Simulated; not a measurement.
# WSeS: from a guess to a relaxed structure, part 2 of 4

Aim: relax a trial structure of WSeS and see where it ends.

DFT PBE, scalar-relativistic, plane waves, PAW. The steps go on from the part before.

## (3) A loose first relaxation

input.yaml

```yaml
crystal:
  lattice:
    - [-2.23095555, 2.23095555, 3.81351586]
    - [2.23095555, -2.23095555, 3.81351586]
    - [2.23095555, 2.23095555, -3.81351586]
  atoms:
    - { symbol: W, position: [0.01520405, 0.01520405, 0.0] }
    - { symbol: Se, position: [0.63137617, 0.63137617, 0.0] }
    - { symbol: S, position: [0.39411915, 0.39411915, 0.0] }
basis:
  ecutwfc: 420
kpoints:
  mp_grid: { grid: [6, 6, 6] }
hamiltonian:
  xc: pbe
scf:
  occupations: { method: gaussian, width: 0.1 }
  lower_state_search: "off"
output:
  forces: true
  stress: true
  eigenvalues: true
  populations: true
magnetization:
  spin_polarized: true
relax:
  adjacent_minimum: "off"
  f_tol: 0.04
  max_steps: 70
  cell: { stress_tol: 0.4 }
```

Started as:

```console
$ dft run input.yaml --threads 1 --pin off --max-ram 2560MiB --backend cpu --events-out ev --progress --plain --runs-dir out
```

Log:

```text
Warning: RAYON_NUM_THREADS=1 ignored (pool sized by the plan → 1); use --threads N
band count auto-derived: 24 (N_el = 36.0; filled up to band 18; 22 by the electrons, moments and atoms)
Engine: dft, x86_64-unknown-linux-gnu
Pseudopotentials: kind: paw
Pseudopotential: W, paw, valence charge 14, recommended cutoff 420 eV (normal), W.paw
Pseudopotential: Se, paw, valence charge 16, recommended cutoff 420 eV (normal), Se.paw
Pseudopotential: S, paw, valence charge 6, recommended cutoff 420 eV (normal), S.paw
Functional definition: PBE
  parameter kappa = 0.804
  parameter beta = 0.06672455060314922
  exchange = pbe_x(kappa = kappa, mu = beta*pi^2/3)
  correlation = pbe_c(beta = beta)
Crystal: 3 atoms, lattice volume = 75.922 Å³
Basis set: ecut = 420 eV, 1501 PW (Γ), exchange–correlation on 72×72×72 points (8 copies of the dense FFT grid, shifted against one another)
Bands: 24, of which v1, the nominal top of the filled ones, is band 18 counted from 1 (17 counted from 0)
Symmetry: 8 space group operations
Space group: I4mm (ITA 107), of the structure as read, at distance tolerance 4.2e-5 Å
k-points: 30 of 216 (time reversal used)
Non-local potential: W, projectors of the file, l = 0: 3, l = 1: 2, l = 2: 2, l = 3: 1
Non-local potential: Se, projectors of the file, l = 0: 2, l = 1: 2, l = 2: 3, l = 3: 1
Non-local potential: S, projectors of the file, l = 0: 2, l = 1: 2, l = 2: 2
PAW form: soft (Blöchl's): semilocal exchange-correlation on the pseudo side does not see the compensation charge
PAW one-centre angular grid: W, 590 points (default); XC on 64 Gauss nodes
PAW one-centre angular grid: Se, 590 points (default); XC on 64 Gauss nodes
PAW one-centre angular grid: S, 110 points (default); XC on 64 Gauss nodes
Initial density: superposition of atomic densities (chi_scale 0.1, normalization cell, long waves kept (reshape's long-wave potential 0.00 eV rms))
Initial wavefunctions: pseudopotential atomic-orbital guess
Functional: x = pbe(κ = 0.804, μ = 0.2195149727645171), c = pbe(β = 0.06672455060314922)
iter 1 solved again at ethr=1.12e-3 eV; its pass at ethr=3.10e-3 eV (dr2=4.03e-1 eV) is discarded
SCF iter   1: F=—  HF=-16743.274547 eV  |F-HF|=—  |Δ(HF+E_count)|=         —  Δρ=8.35e-2 (↑8.35e-2 ↓6.81e-2)  dr2=9.33e-1  dr2_m=3.89e0  M=6.424 μB ∫|m|=6.450 μB  ethr=1.12e-3  ⟨swp⟩=1.0  Hψ=4362  notcnv=0
Mixer restart at iter 1: flushing history
SCF iter   2: F=—  HF=-16747.366716 eV  |F-HF|=—  |Δ(HF+E_count)|=         —  Δρ=2.29e-2 (↑2.10e-2 ↓2.29e-2)  dr2=6.10e-1  dr2_m=2.08e-1  M=4.725 μB ∫|m|=4.733 μB  β_m=0.30  ethr=1.12e-3  ⟨swp⟩=4.5  Hψ=4184  notcnv=0  defer=43
preconditioner: auto → Kerker (q_TF=auto, 2.409 Å⁻¹)  [metal: Δε(μ)=0.016 eV  Ē_g=6.664 eV  σ=0.100 eV  W_gap=0.09  n_scr=14 (ndim 8)  ℏωp=17.0 eV  f_vac=0.002  D(μ)=3.10/eV (n_scr^D=22)]
spin=Collinear: Kerker preconditioning applied to the charge; magnetization (m = ρ↑ − ρ↓) channel mixes plain (no charge-response kernel on spin).
SCF iter   3: F=—  HF=-16747.422908 eV  |F-HF|=—  |Δ(HF+E_count)|=   5.62e-2  Δρ=1.82e-2 (↑1.58e-2 ↓1.82e-2)  dr2=2.52e-1  dr2_m=1.43e-1  M=4.530 μB ∫|m|=4.534 μB  β_m=0.65  ethr=1.12e-3  ⟨swp⟩=2.0  Hψ=2187  notcnv=0  defer=50
SCF iter   4: F=—  HF=-16747.632558 eV  |F-HF|=—  |Δ(HF+E_count)|=   2.10e-1  Δρ=6.19e-3 (↑6.19e-3 ↓5.79e-3)  dr2=8.21e-3  dr2_m=2.31e-2  M=3.960 μB ∫|m|=4.301 μB  β_m=0.76  ethr=6.99e-4  ⟨swp⟩=2.1  Hψ=2245  notcnv=0  defer=50
SCF iter   5: F=—  HF=-16747.672991 eV  |F-HF|=—  |Δ(HF+E_count)|=   4.04e-2  Δρ=2.03e-3 (↑1.88e-3 ↓2.03e-3)  dr2=1.41e-3  dr2_m=2.41e-3  M=3.798 μB ∫|m|=4.422 μB  β_m=0.86  ethr=2.28e-5  ⟨swp⟩=2.0  Hψ=2792  notcnv=0  defer=51
SCF iter   6: F=—  HF=-16747.677956 eV  |F-HF|=—  |Δ(HF+E_count)|=   4.97e-3  Δρ=8.77e-4 (↑8.77e-4 ↓5.28e-4)  dr2=4.81e-4  dr2_m=3.08e-4  M=3.762 μB ∫|m|=4.500 μB  β_m=0.86  ethr=3.91e-6  ⟨swp⟩=2.0  Hψ=2564  notcnv=0  defer=51
SCF iter   7: F=—  HF=-16747.678273 eV  |F-HF|=—  |Δ(HF+E_count)|=   3.16e-4  Δρ=3.02e-4 (↑3.02e-4 ↓2.02e-4)  dr2=5.10e-5  dr2_m=3.84e-5  M=3.756 μB ∫|m|=4.524 μB  β_m=0.89  ethr=1.33e-6  ⟨swp⟩=2.0  Hψ=2471  notcnv=0  defer=51
SCF iter   8: F=—  HF=-16747.678347 eV  |F-HF|=—  |Δ(HF+E_count)|=   7.41e-5  Δρ=7.49e-5 (↑4.98e-5 ↓7.49e-5)  dr2=5.70e-6  dr2_m=1.80e-6  M=3.756 μB ∫|m|=4.535 μB  β_m=0.95  ethr=1.42e-7  ⟨swp⟩=2.0  Hψ=2466  notcnv=0  defer=51
SCF iter   9: F=—  HF=-16747.678356 eV  |F-HF|=—  |Δ(HF+E_count)|=   8.82e-6  Δρ=3.94e-5 (↑3.94e-5 ↓3.06e-5)  dr2=1.38e-6  dr2_m=6.80e-7  M=3.758 μB ∫|m|=4.540 μB  β_m=0.97  ethr=1.58e-8  ⟨swp⟩=2.2  Hψ=2245  notcnv=0  defer=51
SCF iter  10: F=—  HF=-16747.678357 eV  |F-HF|=—  |Δ(HF+E_count)|=   1.76e-6  Δρ=1.29e-5 (↑5.53e-6 ↓1.29e-5)  dr2=2.18e-7  dr2_m=4.14e-8  M=3.760 μB ∫|m|=4.540 μB  β_m=0.99  ethr=3.84e-9  ⟨swp⟩=2.0  Hψ=2150  notcnv=0  defer=51
SCF iter  11: F=-16747.678358 eV  HF=-16747.678358 eV  |F-HF|=1.41e-8  |Δ(HF+E_count)|=   2.48e-7  Δρ=3.53e-6 (↑3.30e-6 ↓3.53e-6)  dr2=1.10e-8  dr2_m=5.75e-9  M=3.760 μB ∫|m|=4.541 μB  ethr=2.78e-10  ⟨swp⟩=7.3  Hψ=6031  notcnv=0
SCF 1 converged in 11 iterations: F = -16747.678358 eV  dr2 = 1.10e-8
relax step   1: F+E_penalty+E_count = -16747.67835754 eV  Δ(F+E_penalty+E_count) = +0.000e0 eV  max|allowed force component| = 1.448e1 eV/Å  Δτ_max = 0.0000 Å  P = +10.494 GPa  Ω = 75.922 Å³  (11 SCF iters, dr2 threshold 1.00e-7 eV, accepted)
[... from here on, the SCF cycles and remarks between the steps are left out ...]
relax step   2: F+E_penalty+E_count = -16750.95370907 eV  Δ(F+E_penalty+E_count) = -3.275e0 eV  max|allowed force component| = 4.484e0 eV/Å  Δτ_max = 0.1764 Å  P = -6.379 GPa  Ω = 69.473 Å³  energy of the carried Pulay correction = +8.414e-4 eV  (10 SCF iters, dr2 threshold 3.00e-7 eV, accepted)
relax step   3: F+E_penalty+E_count = -16752.24609275 eV  Δ(F+E_penalty+E_count) = -1.292e0 eV  max|allowed force component| = 3.615e0 eV/Å  Δτ_max = 0.1076 Å  P = -8.457 GPa  Ω = 62.212 Å³  energy of the carried Pulay correction = +1.883e-3 eV  (8 SCF iters, dr2 threshold 3.00e-7 eV, accepted)
relax step   4: F+E_penalty+E_count = -16753.43781158 eV  Δ(F+E_penalty+E_count) = -1.192e0 eV  max|allowed force component| = 1.650e0 eV/Å  Δτ_max = 0.1222 Å  P = -6.611 GPa  Ω = 55.694 Å³  energy of the carried Pulay correction = +2.917e-3 eV  (24 SCF iters, dr2 threshold 3.00e-7 eV, accepted)
relax step   5: F+E_penalty+E_count = -16754.09146967 eV  Δ(F+E_penalty+E_count) = -6.537e-1 eV  max|allowed force component| = 1.325e0 eV/Å  Δτ_max = 0.0595 Å  P = +1.712 GPa  Ω = 50.135 Å³  energy of the carried Pulay correction = +3.883e-3 eV  (7 SCF iters, dr2 threshold 3.00e-7 eV, accepted)
relax step   6: F+E_penalty+E_count = -16754.12056452 eV  Δ(F+E_penalty+E_count) = -2.909e-2 eV  max|allowed force component| = 2.336e0 eV/Å  Δτ_max = 0.1557 Å  P = +1.107 GPa  Ω = 47.913 Å³  energy of the carried Pulay correction = +4.293e-3 eV  (8 SCF iters, dr2 threshold 3.00e-7 eV, accepted)
relax step   7: F+E_penalty+E_count = -16754.36847106 eV  Δ(F+E_penalty+E_count) = -2.479e-1 eV  max|allowed force component| = 6.950e-1 eV/Å  Δτ_max = 0.1178 Å  P = +2.860 GPa  Ω = 47.781 Å³  energy of the carried Pulay correction = +4.318e-3 eV  (7 SCF iters, dr2 threshold 3.00e-7 eV, accepted)
relax step   8: F+E_penalty+E_count = -16754.42573844 eV  Δ(F+E_penalty+E_count) = -5.727e-2 eV  max|allowed force component| = 5.945e-1 eV/Å  Δτ_max = 0.0470 Å  P = +2.473 GPa  Ω = 47.547 Å³  energy of the carried Pulay correction = +4.362e-3 eV  (7 SCF iters, dr2 threshold 3.00e-7 eV, accepted)
relax step   9: F+E_penalty+E_count = -16754.71028616 eV  Δ(F+E_penalty+E_count) = -2.845e-1 eV  max|allowed force component| = 4.825e-1 eV/Å  Δτ_max = 0.1347 Å  P = +3.623 GPa  Ω = 47.560 Å³  energy of the carried Pulay correction = +4.359e-3 eV  (7 SCF iters, dr2 threshold 3.00e-7 eV, accepted)
relax step  10: F+E_penalty+E_count = -16754.92576957 eV  Δ(F+E_penalty+E_count) = -2.155e-1 eV  max|allowed force component| = 9.410e-1 eV/Å  Δτ_max = 0.1076 Å  P = +8.821 GPa  Ω = 47.078 Å³  energy of the carried Pulay correction = +4.451e-3 eV  (7 SCF iters, dr2 threshold 3.00e-7 eV, accepted)
relax step  11: F+E_penalty+E_count = -16755.21725774 eV  Δ(F+E_penalty+E_count) = -2.915e-1 eV  max|allowed force component| = 7.792e-1 eV/Å  Δτ_max = 0.0265 Å  P = +1.541 GPa  Ω = 48.991 Å³  energy of the carried Pulay correction = +4.092e-3 eV  (7 SCF iters, dr2 threshold 3.00e-7 eV, accepted)
relax step  12: F+E_penalty+E_count = -16755.61717483 eV  Δ(F+E_penalty+E_count) = -3.999e-1 eV  max|allowed force component| = 6.893e-1 eV/Å  Δτ_max = 0.0801 Å  P = +5.593 GPa  Ω = 48.201 Å³  energy of the carried Pulay correction = +4.239e-3 eV  (8 SCF iters, dr2 threshold 3.00e-7 eV, accepted)
relax step  13: F+E_penalty+E_count = -16755.92315810 eV  Δ(F+E_penalty+E_count) = -3.060e-1 eV  max|allowed force component| = 4.505e-1 eV/Å  Δτ_max = 0.0383 Å  P = +7.950 GPa  Ω = 47.658 Å³  energy of the carried Pulay correction = +4.341e-3 eV  (8 SCF iters, dr2 threshold 3.00e-7 eV, accepted)
relax step  14: F+E_penalty+E_count = -16756.09417526 eV  Δ(F+E_penalty+E_count) = -1.710e-1 eV  max|allowed force component| = 6.125e-1 eV/Å  Δτ_max = 0.0371 Å  P = +3.652 GPa  Ω = 48.999 Å³  energy of the carried Pulay correction = +4.091e-3 eV  (8 SCF iters, dr2 threshold 3.00e-7 eV, accepted)
relax step  15: F+E_penalty+E_count = -16756.17337445 eV  Δ(F+E_penalty+E_count) = -7.920e-2 eV  max|allowed force component| = 1.538e-1 eV/Å  Δτ_max = 0.0166 Å  P = -0.506 GPa  Ω = 49.945 Å³  energy of the carried Pulay correction = +3.917e-3 eV  (7 SCF iters, dr2 threshold 3.00e-7 eV, accepted)
relax step  16: F+E_penalty+E_count = -16756.17435341 eV  Δ(F+E_penalty+E_count) = -9.790e-4 eV  max|allowed force component| = 1.800e-2 eV/Å  Δτ_max = 0.0032 Å  P = +0.057 GPa  Ω = 49.860 Å³  energy of the carried Pulay correction = +3.933e-3 eV  (5 SCF iters, dr2 threshold 3.00e-7 eV, accepted)
relax step  17: F+E_penalty+E_count = -16756.44076089 eV  Δ(F+E_penalty+E_count) = -2.664e-1 eV  max|allowed force component| = 3.961e-2 eV/Å  Δτ_max = 0.0000 Å  P = +5.113 GPa  Ω = 49.860 Å³  stress off target by 1.48e1 GPa  SCF on the basis re-selected at this cell (its energy is not comparable with the rows above)  (9 SCF iters)
relax step  18: F+E_penalty+E_count = -16756.57250621 eV  Δ(F+E_penalty+E_count) = -1.317e-1 eV  max|allowed force component| = 2.702e-2 eV/Å  Δτ_max = 0.0274 Å  P = +2.976 GPa  Ω = 51.504 Å³  energy of the carried Pulay correction = -3.160e-4 eV  (7 SCF iters, dr2 threshold 3.00e-7 eV, accepted)
relax step  19: F+E_penalty+E_count = -16756.65059411 eV  Δ(F+E_penalty+E_count) = -7.809e-2 eV  max|allowed force component| = 5.603e-2 eV/Å  Δτ_max = 0.0276 Å  P = +1.716 GPa  Ω = 53.126 Å³  energy of the carried Pulay correction = -6.167e-4 eV  (7 SCF iters, dr2 threshold 3.00e-7 eV, accepted)
relax step  20: F+E_penalty+E_count = -16756.69224330 eV  Δ(F+E_penalty+E_count) = -4.165e-2 eV  max|allowed force component| = 3.365e-2 eV/Å  Δτ_max = 0.0226 Å  P = +1.146 GPa  Ω = 54.518 Å³  energy of the carried Pulay correction = -8.652e-4 eV  (7 SCF iters, dr2 threshold 3.00e-7 eV, accepted)
relax step  21: F+E_penalty+E_count = -16756.71227759 eV  Δ(F+E_penalty+E_count) = -2.003e-2 eV  max|allowed force component| = 6.785e-2 eV/Å  Δτ_max = 0.0317 Å  P = +0.595 GPa  Ω = 56.353 Å³  energy of the carried Pulay correction = -1.187e-3 eV  (8 SCF iters, dr2 threshold 3.00e-7 eV, accepted)
relax step  22: F+E_penalty+E_count = -16756.71724346 eV  Δ(F+E_penalty+E_count) = -4.966e-3 eV  max|allowed force component| = 4.362e-2 eV/Å  Δτ_max = 0.0148 Å  P = -0.091 GPa  Ω = 57.523 Å³  energy of the carried Pulay correction = -1.384e-3 eV  (7 SCF iters, dr2 threshold 3.00e-7 eV, accepted)
relax step  23: F+E_penalty+E_count = -16756.71762679 eV  Δ(F+E_penalty+E_count) = -3.833e-4 eV  max|allowed force component| = 1.008e-2 eV/Å  Δτ_max = 0.0088 Å  P = +0.077 GPa  Ω = 57.945 Å³  energy of the carried Pulay correction = -1.455e-3 eV  (7 SCF iters, dr2 threshold 1.19e-7 eV, accepted)
relax step  24: F+E_penalty+E_count = -16756.72470068 eV  Δ(F+E_penalty+E_count) = -7.074e-3 eV  max|allowed force component| = 9.237e-3 eV/Å  Δτ_max = 0.0000 Å  P = +0.264 GPa  Ω = 57.945 Å³  stress off target by 5.81e-1 GPa  SCF on the basis re-selected at this cell (its energy is not comparable with the rows above)  (7 SCF iters)
relax step  25: F+E_penalty+E_count = -16756.72664299 eV  Δ(F+E_penalty+E_count) = -1.942e-3 eV  max|allowed force component| = 5.281e-3 eV/Å  Δτ_max = 0.0131 Å  P = +0.088 GPa  Ω = 58.839 Å³  energy of the carried Pulay correction = -1.500e-4 eV  (7 SCF iters, dr2 threshold 3.00e-7 eV, accepted)
relax step  26: F+E_penalty+E_count = -16756.72742227 eV  Δ(F+E_penalty+E_count) = -7.793e-4 eV  max|allowed force component| = 8.963e-3 eV/Å  Δτ_max = 0.0140 Å  P = +0.083 GPa  Ω = 59.736 Å³  energy of the carried Pulay correction = -3.059e-4 eV  (9 SCF iters, accepted)
relax step  27: F+E_penalty+E_count = -16756.72773169 eV  Δ(F+E_penalty+E_count) = -3.094e-4 eV  max|allowed force component| = 8.755e-3 eV/Å  Δτ_max = 0.0000 Å  P = +0.081 GPa  Ω = 59.736 Å³  stress off target by 1.46e-1 GPa  SCF on the basis re-selected at this cell (its energy is not comparable with the rows above)  (5 SCF iters)
basis re-selected at this cell: Δ(F+E_penalty+E_count) = -3.094e-4 eV, ΔP = -0.003 GPa vs the last step (what re-selecting the basis moved, of the pressure what is left beyond the Pulay correction that the steps carried, after the strain that the cell walked since its last selection, with what the two solves' SCF thresholds leave and, on support functions, any second-order correction that the steps lacked; it is no measure of the basis error at this ecutwfc). The dense FFT grid was sized anew with the basis: this SCF ran on 48×48×48 points, the steps before it on 45×45×45, so part of this shift can come from that change (see relax.cell in the input reference). This SCF's stress stands 1.46e-1 GPa from its target on what of the cell is left free (relax.cell.stress_tol is 4.00e-1 GPa) and its largest allowed force component is 8.75e-3 eV/Å (relax.f_tol is 4.00e-2 eV/Å): within both
SCF converged after 5 iterations
Magnetization: 0.0000 μB (18.0000 up, 18.0000 down)
Absolute magnetization: 0.0000 μB (∫|ρ↑−ρ↓|, with the PAW one-centre terms)
Spin contamination: 0.0000 ħ² per cell (⟨S²⟩ above its minimum at these occupations)
Per-site moments (μB) at R_I (Å): [(2.867450711910096e-8, 1.0548177138213346), (-5.6382281669758105e-9, 1.1042995294406373), (3.670000444127566e-9, 1.0548177138213346)]
Free energy (F): -16756.727732 eV
Harris-Foulkes:  -16756.727732 eV  (|F-HF|=2.91e-9)
Internal energy: -16756.717273 eV  (E = F + TS)
E sigma→0 (E₀):  -16756.722502 eV
Entropy (-TS):   -0.010459 eV (-3.486 meV/atom)
Fermi energy:    11.528235 eV
--- Per-component energies (eV) ---
  E_band       = -547.495541
  E_kinetic    = 676.683926
  E_local      = -4550.889902  (includes V_loc(G=0)·N_el)
  E_nonlocal   = -565.395140
  E_hartree    = 2114.645691
  E_xc         = -468.718478
  E_vxc        = -425.127619  (∫ρ·V_xc dr)
  E_paw        = -11074.544764  (= ΣΔE_a)
  E_vpaw       = 87.941641  (= ΣTr[D̂ρ^β])
  E_aug_tail   = -0.000639  (compensation charges beyond the density's cutoff)
  E_ewald      = -2888.497966
  E_smearing   = -0.010459  (= −TS)
  E_closure    = 0.000000  (closes the sum)
  Σ components = -16756.727732   (vs F -16756.727732, Δ=0.00e0)
--- Forces (eV/Å), atoms counted from 1 ---
  atom   1  W      0.00000000     0.00000000    -0.00203716
  atom   2  Se    -0.00000000     0.00000000     0.00875499
  atom   3  S      0.00000000     0.00000000    -0.00671698
  max |Σ_I F_I| component: 8.48e-7 eV/Å
--- Stress (GPa, compression-positive) ---
        0.047997       0.000000      -0.000000
        0.000000       0.047997       0.000000
       -0.000000       0.000000       0.146382
  P = ⅓ Tr σ = 0.0808 GPa (0.808 kbar)
--- Band table (eV; the first three rows and the last of 60) ---
  k-point 0 ↑: bands = ["-62.8630", "-36.4641", "-36.4528", "-36.4026", "-36.4026", "-36.3867", "-27.0580", "-26.9742", "-26.9742", "-4.0970", "-2.2620", "4.4689", "7.8522", "9.1801", "9.1801", "10.0369", "11.2549", "11.2549", "11.3746", "13.0722", "15.9910", "15.9910", "16.1605", "18.2849"]
  k-point 1 ↑: bands = ["-62.8546", "-36.4597", "-36.4544", "-36.4034", "-36.4032", "-36.3851", "-27.0648", "-27.0548", "-27.0341", "-3.3256", "-1.9170", "5.3672", "7.4415", "7.8297", "7.9416", "9.2701", "10.1320", "11.4074", "11.5469", "13.5825", "14.2194", "15.4067", "18.4472", "18.9213"]
  k-point 2 ↑: bands = ["-62.8380", "-36.4578", "-36.4509", "-36.4050", "-36.4048", "-36.3820", "-27.2230", "-27.2133", "-26.9888", "-1.9073", "-0.8444", "5.5288", "5.8478", "6.9845", "7.2784", "7.2978", "10.4512", "11.1259", "13.0900", "13.6357", "14.3733", "14.6368", "16.4669", "19.5375"]
  k-point 29 ↓: bands = ["-62.8630", "-36.4641", "-36.4528", "-36.4026", "-36.4026", "-36.3867", "-27.0580", "-26.9742", "-26.9742", "-4.0143", "-2.4332", "5.0860", "7.8509", "8.5602", "9.2082", "9.2082", "11.1826", "11.1826", "11.7995", "13.0723", "16.1321", "16.1321", "17.6101", "18.4790"]
--- Relaxed structure (24 steps of the walk, 24 accepted, 3 SCFs on fresh bases) ---
  F+E_penalty+E_count = -16756.72773169 eV   max|allowed force component| = 8.755e-3 eV/Å   (the final SCF, on the basis selected at the relaxed cell)
  cell:  # Å, volume = 59.7365 Å³
    - [-1.512674610394384, 1.512674610394384, 6.526624819194382]
    - [1.512674610394384, -1.512674610394384, 6.526624819194382]
    - [1.512674610394384, 1.512674610394384, -6.526624819194382]
  atoms:
    - { symbol: W, position: [0.008240350600217172, 0.008240350600217172, 2.6765861433957024e-33] }
    - { symbol: Se, position: [0.6315417999269187, 0.6315417999269187, 1.504678378747787e-32] }
    - { symbol: S, position: [0.40091721947286446, 0.40091721947286446, 1.9216501457064686e-33] }
--- Löwdin populations: 3 sites ---
  site symbol       q [e]    m [muB]
     0      W     13.5748     0.0000
     1     Se     16.0489    -0.0000
     2      S      6.1497     0.0000
  spilling = 0.006295 (of n_electrons = 36.000000)
```

Run time: 2.4 min. Hardware: 1 thread of AMD EPYC 9R45 (Zen 5), shared host; peak memory 0.54 GiB.

The steps of the relaxation:

| step | E - E(step 1) (eV/cell) | largest force component (eV/Å) | pressure (GPa) | volume (Å³) |
| --- | --- | --- | --- | --- |
| 1 | 0.0000 | 14.4826 | 10.49 | 75.92 |
| 2 | -3.2754 | 4.4843 | -6.38 | 69.47 |
| 3 | -4.5677 | 3.6151 | -8.46 | 62.21 |
| 4 | -5.7595 | 1.6503 | -6.61 | 55.69 |
| 5 | -6.4131 | 1.3248 | 1.71 | 50.13 |
| 6 | -6.4422 | 2.3355 | 1.11 | 47.91 |
| 7 | -6.6901 | 0.6950 | 2.86 | 47.78 |
| 8 | -6.7474 | 0.5945 | 2.47 | 47.55 |
| 9 | -7.0319 | 0.4825 | 3.62 | 47.56 |
| 10 | -7.2474 | 0.9410 | 8.82 | 47.08 |
| 11 | -7.5389 | 0.7792 | 1.54 | 48.99 |
| 12 | -7.9388 | 0.6893 | 5.59 | 48.20 |
| 13 | -8.2448 | 0.4505 | 7.95 | 47.66 |
| 14 | -8.4158 | 0.6125 | 3.65 | 49.00 |
| 15 | -8.4950 | 0.1538 | -0.51 | 49.94 |
| 16 | -8.4960 | 0.0180 | 0.06 | 49.86 |
| 17 | -8.7624 | 0.0396 | 5.11 | 49.86 |
| 18 | -8.8941 | 0.0270 | 2.98 | 51.50 |
| 19 | -8.9722 | 0.0560 | 1.72 | 53.13 |
| 20 | -9.0139 | 0.0337 | 1.15 | 54.52 |
| 21 | -9.0339 | 0.0679 | 0.60 | 56.35 |
| 22 | -9.0389 | 0.0436 | -0.09 | 57.52 |
| 23 | -9.0393 | 0.0101 | 0.08 | 57.95 |
| 24 | -9.0463 | 0.0092 | 0.26 | 57.95 |
| 25 | -9.0483 | 0.0053 | 0.09 | 58.84 |
| 26 | -9.0491 | 0.0090 | 0.08 | 59.74 |
| 27 | -9.0494 | 0.0088 | 0.08 | 59.74 |

Step 1 is the start. Steps 17, 24, 27 each repeat the geometry before them on a plane-wave basis chosen anew, so the energy can jump there without any move.

Lengths and angles in the start's conventional setting:

|  | before | after | change |
| --- | --- | --- | --- |
| a (Å) | 4.462 | 3.025 | -32.2 % |
| b (Å) | 4.462 | 3.025 | -32.2 % |
| c (Å) | 7.627 | 13.053 | +71.1 % |
| volume (Å³/atom) | 25.31 | 19.91 | -21.3 % |
| shortest distance (Å) | 1.810 | 2.557 | +41.3 % |
| space group (0.01 Å) | I4mm | I4mm | same |

The run keeps the 8 symmetry operations of the start, so it could not have lowered the symmetry.

Per atom:

| atom | Löwdin electrons |
| --- | --- |
| W1 | 13.57 |
| Se2 | 16.05 |
| S3 | 6.15 |

The Löwdin counts miss 0.23 of the 36 electrons, which the atomic orbitals do not span, so they are no charges.

[end of part 2 of 4]
